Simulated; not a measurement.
# NdSbO4: the cost of one run

Computed with an electronic-structure code (DFT PBE, scalar-relativistic, plane waves, PAW; 4f electrons in the core of a trivalent norm-conserving potential, unless a step's input says otherwise).

**1. The structure to begin with**

Symmetry: F-43m, No. 216, cubic system. The conventional cell has a = 7.172 Å, b = 7.172 Å, c = 7.172 Å, α = 90.00°, β = 90.00°, γ = 90.00°. Nd (site symmetry -43m) is surrounded by 12 O at 2.97 Å and 4 Sb at 3.11 Å. Around Sb (site symmetry -43m) lie 12 O at 2.98 Å and 4 Nd at 3.11 Å. O (site symmetry 3m) is surrounded by 6 O at 2.50 to 2.57 Å and 3 Nd at 2.97 Å and 3 Sb at 2.98 Å.

Coordinates:

```
Nd Sb O
1.0
     0.00000    3.58583    3.58583
     3.58583    0.00000    3.58583
     3.58583    3.58583    0.00000
Nd Sb O
1 1 4
Cartesian
  5.3787 5.3787 5.3787
  3.5858 3.5858 3.5858
  0.8841 2.7017 2.7017
  0.8841 0.8841 0.8841
  2.7017 0.8841 2.7017
  2.7017 2.7017 0.8841
```

A structure generator made this guess: species swapped into a database cell of MnBe4Al (F-43m, No. 216), with O on the Be sites, Nd on the Mn sites and Sb on the Al sites. Lengths come from tabulated atomic sizes and are only a guess.

**2. The guess as it stands, on a coarse mesh**

input.yaml

```yaml
crystal:
  lattice:
    - [0.0, 3.58582757, 3.58582757]
    - [3.58582757, 0.0, 3.58582757]
    - [3.58582757, 3.58582757, 0.0]
  atoms:
    - { symbol: Nd, position: [0.75, 0.75, 0.75] }
    - { symbol: Sb, position: [0.5, 0.5, 0.5] }
    - { symbol: O, position: [0.63015576, 0.12328141, 0.12328141] }
    - { symbol: O, position: [0.12328141, 0.12328141, 0.12328141] }
    - { symbol: O, position: [0.12328141, 0.63015576, 0.12328141] }
    - { symbol: O, position: [0.12328141, 0.12328141, 0.63015576] }
basis:
  ecutwfc: 660
kpoints:
  mp_grid: { grid: [4, 4, 4] }
hamiltonian:
  xc: pbe
  pseudopotentials:
    kind: paw
    paw: { Nd: "pseudopotentials/pbe/nc/lanthanide_3plus/Nd.nc.paw" }
scf:
  occupations: { method: gaussian, width: 0.1 }
  lower_state_search: "off"
output:
  forces: true
  stress: true
  eigenvalues: true
```

Launch:

```console
> dft run input.yaml --threads 1 --pin off --max-ram 2560MiB --backend cpu --events-out ev --progress --plain --runs-dir out
```

What time and memory should one allow on 1 thread of Intel Xeon at 2.70GHz, shared host?

About 4 s, with a peak of 0.38 GiB.
